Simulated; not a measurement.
**MoS: a scan of the volume**

The task, for MoS: follow the energy without spin against volume.

Program: an electronic-structure code. Level of theory: DFT PBE+U, scalar-relativistic, plane waves, PAW. These are calculated values, not measurements.

### Step 1. The starting structure

It takes space group Fm-3m (No. 225, cubic). The conventional cell has a = 5.475 Å, b = 5.475 Å, c = 5.475 Å, α = 90.00°, β = 90.00°, γ = 90.00°. Around Mo (site symmetry m-3m) lie 6 S at 2.74 Å. S (site symmetry m-3m) has 6 Mo at 2.74 Å in its first shell of neighbours.

Coordinates:

```
CELL_PARAMETERS angstrom
0.00000 2.73732 2.73732
2.73732 0.00000 2.73732
2.73732 2.73732 0.00000
ATOMIC_POSITIONS crystal
Mo 0.00000 0.00000 0.00000
S 0.50000 0.50000 0.50000
```

It is the result of an earlier relaxation at this level (volume 20.51 Å³/atom; gap on the mesh: none (metal), site moments up to 3.2 μB).

This is a hypothetical structure, made by putting the elements on a prototype's sites.

### Step 2. V/V0 = 0.8, start: no spin polarisation

The input, input.yaml:

```yaml
crystal:
  lattice:
    - [0.0, 2.541103545, 2.541103545]
    - [2.541103545, 0.0, 2.541103545]
    - [2.541103545, 2.541103545, 0.0]
  atoms:
    - { symbol: Mo, position: [0.0, 0.0, 0.0] }
    - { symbol: S, position: [0.5, 0.5, 0.5] }
basis:
  ecutwfc: 420
kpoints:
  mp_grid: { grid: [14, 14, 14] }
hamiltonian:
  xc: pbe
  hubbard: { sites: [{ species: Mo, l: d, u_eff: 4.38 }] }
scf:
  occupations: { method: gaussian, width: 0.1 }
output:
  forces: true
  stress: true
  eigenvalues: true
```

Command:

```bash
> dft run input.yaml --threads 1 --pin off --max-ram 2560MiB --backend cpu --events-out ev --progress --plain --runs-dir out
```

What it wrote, shortened:

```text
Warning: RAYON_NUM_THREADS=1 ignored (pool sized by the plan → 1); use --threads N
Mo: projections on atomic orbitals take those of the free atom [Ar 3d10] 4s2 4p6 4d5 5s1, of charge +0.00 (hamiltonian.pseudopotentials.projection_atoms); the dataset's partial waves leave at most 6.0e-6 of an orbital's norm unspanned inside its sphere
S: projections on atomic orbitals take those of the free atom [Ne] 3s2 3p4, of charge +0.00 (hamiltonian.pseudopotentials.projection_atoms); the dataset's partial waves leave at most 1.6e-7 of an orbital's norm unspanned inside its sphere
[...]
Pseudopotentials: kind: paw
Pseudopotential: Mo, paw, valence charge 14, recommended cutoff 420 eV (normal), Mo.paw
Pseudopotential: S, paw, valence charge 6, recommended cutoff 420 eV (normal), S.paw
Functional definition: PBE
[...]
Crystal: 2 atoms, lattice volume = 32.817 Å³
Basis set: ecut = 420 eV, 645 PW (Γ), exchange–correlation on 50×50×50 points (8 copies of the dense FFT grid, shifted against one another)
Bands: 14, of which v1, the nominal top of the filled ones, is band 10 counted from 1 (9 counted from 0)
Symmetry: 48 space group operations
Space group: Fm-3m (ITA 225), of the structure as read, at distance tolerance 3.2e-5 Å
k-points: 104 of 2744
[...]
SCF iter   1: F=—  HF=-5852.499389 eV  |F-HF|=—  |Δ(HF+E_count)|=         —  Δρ=5.56e-2  dr2=1.60e0  ethr=3.10e-3  ⟨swp⟩=5.0  Hψ=8043  notcnv=0
[...]
SCF iter   8: F=-5852.469127 eV  HF=-5852.469127 eV  |F-HF|=4.85e-8  |Δ(HF+E_count)|=   2.72e-6  Δρ=1.66e-5  dr2=8.02e-8  ethr=5.00e-10  ⟨swp⟩=3.4  Hψ=6210  notcnv=0
[...]
SCF converged after 8 iterations
Free energy (F): -5852.469127 eV
[...]
E sigma→0 (E₀):  -5852.461210 eV
Entropy (-TS):   -0.015833 eV (-7.917 meV/atom)
Fermi energy:    14.817744 eV
[...]
--- Forces (eV/Å), atoms counted from 1 ---
  atom   1  Mo    -0.00000000     0.00000000    -0.00000000
  atom   2  S      0.00000000    -0.00000000     0.00000000
[...]
--- Stress (GPa, compression-positive) ---
       -4.189943      -0.000000       0.000000
        0.000000      -4.189943       0.000000
        0.000000       0.000000      -4.189943
  P = ⅓ Tr σ = -4.1899 GPa (-41.899 kbar)
--- Band table (eV; the first three rows and the last of 104) ---
  k-point 0: bands = ["-46.1816", "-20.2467", "-20.2467", "-20.2467", "-0.5622", "12.3685", "12.3685", "12.3685", "12.3748", "12.3748", "12.3748", "14.3897", "14.3897", "18.1354"]
[...]
Occupation matrices written to <dir>
```

Wall time 9.8 s (1 thread of Intel Xeon Platinum 8259CL at 2.50GHz (Skylake/Cascade Lake), shared host); peak memory 0.4 GiB.

Read-out: -2926.2306 eV/atom at zero smearing, pressure -4.19 GPa and no gap on the mesh. The log warns that the count of filled bands differs between k-points.

### Step 3. V/V0 = 0.86, start: no spin polarisation

Edit input.yaml of step 2 so:

```diff
@@ -2,5 +2,5 @@
   lattice:
-    - [0.0, 2.541103545, 2.541103545]
-    - [2.541103545, 0.0, 2.541103545]
-    - [2.541103545, 2.541103545, 0.0]
+    - [0.0, 2.6031059817, 2.6031059817]
+    - [2.6031059817, 0.0, 2.6031059817]
+    - [2.6031059817, 2.6031059817, 0.0]
   atoms:
```

Command:

```bash
> dft run input.yaml --threads 1 --pin off --max-ram 2560MiB --backend cpu --events-out ev --progress --plain --runs-dir out
```

What it wrote, shortened:

```text
Warning: RAYON_NUM_THREADS=1 ignored (pool sized by the plan → 1); use --threads N
Mo: projections on atomic orbitals take those of the free atom [Ar 3d10] 4s2 4p6 4d5 5s1, of charge +0.00 (hamiltonian.pseudopotentials.projection_atoms); the dataset's partial waves leave at most 6.0e-6 of an orbital's norm unspanned inside its sphere
S: projections on atomic orbitals take those of the free atom [Ne] 3s2 3p4, of charge +0.00 (hamiltonian.pseudopotentials.projection_atoms); the dataset's partial waves leave at most 1.6e-7 of an orbital's norm unspanned inside its sphere
[...]
Pseudopotentials: kind: paw
Pseudopotential: Mo, paw, valence charge 14, recommended cutoff 420 eV (normal), Mo.paw
Pseudopotential: S, paw, valence charge 6, recommended cutoff 420 eV (normal), S.paw
Functional definition: PBE
[...]
Crystal: 2 atoms, lattice volume = 35.278 Å³
[...]
SCF iter   9: F=-5852.354116 eV  HF=-5852.354116 eV  |F-HF|=8.99e-10  |Δ(HF+E_count)|=   1.02e-7  Δρ=5.05e-6  dr2=9.43e-9  ethr=5.00e-10  ⟨swp⟩=4.0  Hψ=4621  notcnv=0
[...]
SCF converged after 9 iterations
Free energy (F): -5852.354116 eV
[...]
E sigma→0 (E₀):  -5852.344923 eV
Entropy (-TS):   -0.018387 eV (-9.193 meV/atom)
Fermi energy:    13.392844 eV
[...]
--- Forces (eV/Å), atoms counted from 1 ---
  atom   1  Mo    -0.00000000     0.00000000    -0.00000000
  atom   2  S      0.00000000    -0.00000000    -0.00000000
[...]
--- Stress (GPa, compression-positive) ---
      -10.516562      -0.000000      -0.000000
        0.000000     -10.516562      -0.000000
       -0.000000       0.000000     -10.516562
  P = ⅓ Tr σ = -10.5166 GPa (-105.166 kbar)
--- Band table (eV; the first three rows and the last of 104) ---
  k-point 0: bands = ["-47.5705", "-21.6242", "-21.6242", "-21.6242", "-1.4126", "11.1502", "11.1502", "11.1502", "11.2147", "11.2147", "11.2147", "13.3989", "13.3989", "16.2519"]
[...]
Occupation matrices written to <dir>
```

Run time: 8.4 s. Hardware: 1 thread of Intel Xeon Platinum 8259CL at 2.50GHz (Skylake/Cascade Lake), shared host; peak memory 0.41 GiB.

This run gives -2926.1725 eV/atom at zero smearing, pressure -10.52 GPa and no gap on the mesh. The log warns that the count of filled bands differs between k-points.

### Step 4. V/V0 = 0.92, start: no spin polarisation

Edit input.yaml of step 3 so:

```diff
@@ -2,5 +2,5 @@
   lattice:
-    - [0.0, 2.6031059817, 2.6031059817]
-    - [2.6031059817, 0.0, 2.6031059817]
-    - [2.6031059817, 2.6031059817, 0.0]
+    - [0.0, 2.6622876376, 2.6622876376]
+    - [2.6622876376, 0.0, 2.6622876376]
+    - [2.6622876376, 2.6622876376, 0.0]
   atoms:
```

Command:

```bash
> dft run input.yaml --threads 1 --pin off --max-ram 2560MiB --backend cpu --events-out ev --progress --plain --runs-dir out
```

What it wrote, shortened:

```text
Warning: RAYON_NUM_THREADS=1 ignored (pool sized by the plan → 1); use --threads N
Mo: projections on atomic orbitals take those of the free atom [Ar 3d10] 4s2 4p6 4d5 5s1, of charge +0.00 (hamiltonian.pseudopotentials.projection_atoms); the dataset's partial waves leave at most 6.0e-6 of an orbital's norm unspanned inside its sphere
S: projections on atomic orbitals take those of the free atom [Ne] 3s2 3p4, of charge +0.00 (hamiltonian.pseudopotentials.projection_atoms); the dataset's partial waves leave at most 1.6e-7 of an orbital's norm unspanned inside its sphere
[...]
Pseudopotentials: kind: paw
Pseudopotential: Mo, paw, valence charge 14, recommended cutoff 420 eV (normal), Mo.paw
Pseudopotential: S, paw, valence charge 6, recommended cutoff 420 eV (normal), S.paw
Functional definition: PBE
[...]
Crystal: 2 atoms, lattice volume = 37.739 Å³
[...]
SCF iter   9: F=-5852.155696 eV  HF=-5852.155696 eV  |F-HF|=1.75e-8  |Δ(HF+E_count)|=   8.10e-7  Δρ=7.78e-6  dr2=8.12e-9  ethr=5.00e-10  ⟨swp⟩=4.0  Hψ=4582  notcnv=0
[...]
SCF converged after 9 iterations
Free energy (F): -5852.155696 eV
[...]
E sigma→0 (E₀):  -5852.144724 eV
Entropy (-TS):   -0.021945 eV (-10.972 meV/atom)
Fermi energy:    12.142768 eV
[...]
--- Forces (eV/Å), atoms counted from 1 ---
  atom   1  Mo    -0.00000000     0.00000000    -0.00000000
  atom   2  S      0.00000000    -0.00000000    -0.00000000
[...]
--- Stress (GPa, compression-positive) ---
      -15.011908      -0.000000      -0.000000
        0.000000     -15.011908       0.000000
        0.000000       0.000000     -15.011908
  P = ⅓ Tr σ = -15.0119 GPa (-150.119 kbar)
--- Band table (eV; the first three rows and the last of 104) ---
  k-point 0: bands = ["-48.7926", "-22.8367", "-22.8367", "-22.8367", "-2.1559", "10.0847", "10.0847", "10.0847", "10.2083", "10.2083", "10.2083", "12.4826", "12.4826", "14.6192"]
[...]
Occupation matrices written to <dir>
```

Wall time 6.6 s (1 thread of Intel Xeon Platinum 8259CL at 2.50GHz (Skylake/Cascade Lake), shared host); peak memory 0.42 GiB.

This run gives -2926.0724 eV/atom at zero smearing, pressure -15.01 GPa and no gap on the mesh. The log warns that the count of filled bands differs between k-points.

### Step 5. V/V0 = 0.96, start: no spin polarisation

Edit input.yaml of step 4 so:

```diff
@@ -2,5 +2,5 @@
   lattice:
-    - [0.0, 2.6622876376, 2.6622876376]
-    - [2.6622876376, 0.0, 2.6622876376]
-    - [2.6622876376, 2.6622876376, 0.0]
+    - [0.0, 2.7003254573, 2.7003254573]
+    - [2.7003254573, 0.0, 2.7003254573]
+    - [2.7003254573, 2.7003254573, 0.0]
   atoms:
```

Command:

```bash
> dft run input.yaml --threads 1 --pin off --max-ram 2560MiB --backend cpu --events-out ev --progress --plain --runs-dir out
```

What it wrote, shortened:

```text
Warning: RAYON_NUM_THREADS=1 ignored (pool sized by the plan → 1); use --threads N
Mo: projections on atomic orbitals take those of the free atom [Ar 3d10] 4s2 4p6 4d5 5s1, of charge +0.00 (hamiltonian.pseudopotentials.projection_atoms); the dataset's partial waves leave at most 6.0e-6 of an orbital's norm unspanned inside its sphere
S: projections on atomic orbitals take those of the free atom [Ne] 3s2 3p4, of charge +0.00 (hamiltonian.pseudopotentials.projection_atoms); the dataset's partial waves leave at most 1.6e-7 of an orbital's norm unspanned inside its sphere
[...]
Pseudopotentials: kind: paw
Pseudopotential: Mo, paw, valence charge 14, recommended cutoff 420 eV (normal), Mo.paw
Pseudopotential: S, paw, valence charge 6, recommended cutoff 420 eV (normal), S.paw
Functional definition: PBE
[...]
Crystal: 2 atoms, lattice volume = 39.380 Å³
[...]
SCF iter   9: F=-5851.990881 eV  HF=-5851.990881 eV  |F-HF|=1.64e-8  |Δ(HF+E_count)|=   1.61e-7  Δρ=6.74e-6  dr2=7.09e-9  ethr=5.00e-10  ⟨swp⟩=4.2  Hψ=4722  notcnv=0
[...]
SCF converged after 9 iterations
Free energy (F): -5851.990881 eV
[...]
E sigma→0 (E₀):  -5851.978558 eV
Entropy (-TS):   -0.024646 eV (-12.323 meV/atom)
Fermi energy:    11.389403 eV
[...]
--- Forces (eV/Å), atoms counted from 1 ---
  atom   1  Mo    -0.00000000    -0.00000000    -0.00000000
  atom   2  S      0.00000000    -0.00000000     0.00000000
[...]
--- Stress (GPa, compression-positive) ---
      -17.063020       0.000000       0.000000
        0.000000     -17.063020      -0.000000
       -0.000000       0.000000     -17.063020
  P = ⅓ Tr σ = -17.0630 GPa (-170.630 kbar)
--- Band table (eV; the first three rows and the last of 104) ---
  k-point 0: bands = ["-49.5279", "-23.5668", "-23.5668", "-23.5668", "-2.6020", "9.4487", "9.4487", "9.4487", "9.5981", "9.5981", "9.5981", "11.9232", "11.9232", "13.6490"]
[...]
Occupation matrices written to <dir>
```

Run time: 6.4 s. Hardware: 1 thread of Intel Xeon Platinum 8259CL at 2.50GHz (Skylake/Cascade Lake), shared host; peak memory 0.42 GiB.

This run gives -2925.9893 eV/atom at zero smearing, pressure -17.06 GPa and no gap on the mesh. The log warns that the count of filled bands differs between k-points.

### Step 6. V/V0 = 1, start: no spin polarisation

Edit input.yaml of step 5 so:

```diff
@@ -2,5 +2,5 @@
   lattice:
-    - [0.0, 2.7003254573, 2.7003254573]
-    - [2.7003254573, 0.0, 2.7003254573]
-    - [2.7003254573, 2.7003254573, 0.0]
+    - [0.0, 2.7373208141, 2.7373208141]
+    - [2.7373208141, 0.0, 2.7373208141]
+    - [2.7373208141, 2.7373208141, 0.0]
   atoms:
@@ -21 +21,5 @@
   eigenvalues: true
+  write_density: true
+  write_potential: true
+  elf: true
+  volumetric_format: npy
```

Command:

```bash
> dft run input.yaml --threads 1 --pin off --max-ram 2560MiB --backend cpu --events-out ev --progress --plain --runs-dir out
```

What it wrote, shortened:

```text
Warning: RAYON_NUM_THREADS=1 ignored (pool sized by the plan → 1); use --threads N
Mo: projections on atomic orbitals take those of the free atom [Ar 3d10] 4s2 4p6 4d5 5s1, of charge +0.00 (hamiltonian.pseudopotentials.projection_atoms); the dataset's partial waves leave at most 6.0e-6 of an orbital's norm unspanned inside its sphere
S: projections on atomic orbitals take those of the free atom [Ne] 3s2 3p4, of charge +0.00 (hamiltonian.pseudopotentials.projection_atoms); the dataset's partial waves leave at most 1.6e-7 of an orbital's norm unspanned inside its sphere
[...]
Pseudopotentials: kind: paw
Pseudopotential: Mo, paw, valence charge 14, recommended cutoff 420 eV (normal), Mo.paw
Pseudopotential: S, paw, valence charge 6, recommended cutoff 420 eV (normal), S.paw
Functional definition: PBE
[...]
Crystal: 2 atoms, lattice volume = 41.021 Å³
[...]
SCF iter   9: F=-5851.808177 eV  HF=-5851.808177 eV  |F-HF|=1.29e-8  |Δ(HF+E_count)|=   4.45e-7  Δρ=5.72e-6  dr2=6.43e-9  ethr=5.00e-10  ⟨swp⟩=7.8  Hψ=8385  notcnv=0
[...]
SCF converged after 9 iterations
Free energy (F): -5851.808177 eV
[...]
E sigma→0 (E₀):  -5851.794390 eV
Entropy (-TS):   -0.027575 eV (-13.787 meV/atom)
Fermi energy:    10.691299 eV
[...]
--- Forces (eV/Å), atoms counted from 1 ---
  atom   1  Mo    -0.00000000     0.00000000    -0.00000000
  atom   2  S      0.00000000    -0.00000000     0.00000000
[...]
--- Stress (GPa, compression-positive) ---
      -18.529275       0.000000       0.000000
        0.000000     -18.529275       0.000000
        0.000000      -0.000000     -18.529275
  P = ⅓ Tr σ = -18.5293 GPa (-185.293 kbar)
--- Band table (eV; the first three rows and the last of 104) ---
  k-point 0: bands = ["-50.2077", "-24.2421", "-24.2421", "-24.2421", "-3.0144", "8.8640", "8.8640", "8.8640", "9.0293", "9.0293", "9.0293", "11.4017", "11.4017", "12.7608"]
[...]
Occupation matrices written to <dir>
```

It took 11 s on 1 thread of Intel Xeon Platinum 8259CL at 2.50GHz (Skylake/Cascade Lake), shared host; peak memory 0.42 GiB.

The maps below are laid out on this run's own conventional cell (a, b, c = 5.475, 5.475, 5.475 Å).

Density in a lattice plane of the grid's cell (edges 5.47 and 5.47 Å, at 0.000 of the third edge), which holds Mo and S.

Ten even steps from ' ' (-0.03 e/Å³) to '@' (6.40 e/Å³):
```
@@@@##--..      ........  ........      ..--##@@
**++==::          ..............          ::==++
......              ..........              ....
                                                
                                                
                                                
......              ..........              ....
........          ::==++**++==::          ......
  ........      ..--##@@@@@@##--..      ........
    ......      ..--##@@@@@@##--..      ......  
  ........      ..--##@@@@@@##--..      ........
........          ::==++**++==::          ......
......              ..........              ....
                                                
                                                
                                                
......              ..........              ....
**++==::          ..............          ::==++
@@@@##--..      ........  ........      ..--##@@
@@@@##--..      ......      ......      ..--##@@
```
Columns run along the first of these edges and rows up along the second, over one cell in 24 and 20 even steps from the bottom left corner. Atoms in the plane (fractional): Mo at (0.00, 0.00), Mo at (0.50, 0.50), S at (0.00, 0.50), S at (0.50, 0.00).

ELF in the same plane.

Values, 12 rows by 12 columns:
```
0.62 0.72 0.24 0.22 0.79 0.78 0.51 0.78 0.79 0.22 0.24 0.72
0.16 0.24 0.18 0.18 0.54 0.79 0.84 0.79 0.54 0.18 0.18 0.24
0.23 0.22 0.18 0.13 0.18 0.22 0.23 0.22 0.18 0.13 0.18 0.22
0.84 0.79 0.54 0.18 0.18 0.24 0.16 0.24 0.18 0.18 0.54 0.79
0.51 0.78 0.79 0.22 0.24 0.72 0.62 0.72 0.24 0.22 0.79 0.78
0.02 0.51 0.84 0.23 0.16 0.62 0.25 0.62 0.16 0.23 0.84 0.51
0.51 0.78 0.79 0.22 0.24 0.72 0.62 0.72 0.24 0.22 0.79 0.78
0.84 0.79 0.54 0.18 0.18 0.24 0.16 0.24 0.18 0.18 0.54 0.79
0.23 0.22 0.18 0.13 0.18 0.22 0.23 0.22 0.18 0.13 0.18 0.22
0.16 0.24 0.18 0.18 0.54 0.79 0.84 0.79 0.54 0.18 0.18 0.24
0.62 0.72 0.24 0.22 0.79 0.78 0.51 0.78 0.79 0.22 0.24 0.72
0.25 0.62 0.16 0.23 0.84 0.51 0.02 0.51 0.84 0.23 0.16 0.62
```
Columns run along the first of these edges and rows up along the second, over one cell in 12 and 12 even steps from the bottom left corner. Atoms in the plane (fractional): Mo at (0.00, 0.00), Mo at (0.50, 0.50), S at (0.00, 0.50), S at (0.50, 0.00).

Both are smooth fields of the valence electrons: close to the nuclei they are not physical.

The highest ELF values outside the cores: 0.86 in the shell around S, 0.8 Å from S.

This run gives -2925.8972 eV/atom at zero smearing, pressure -18.53 GPa and no gap on the mesh. The log warns that the count of filled bands differs between k-points.

[end of part 1 of 2]
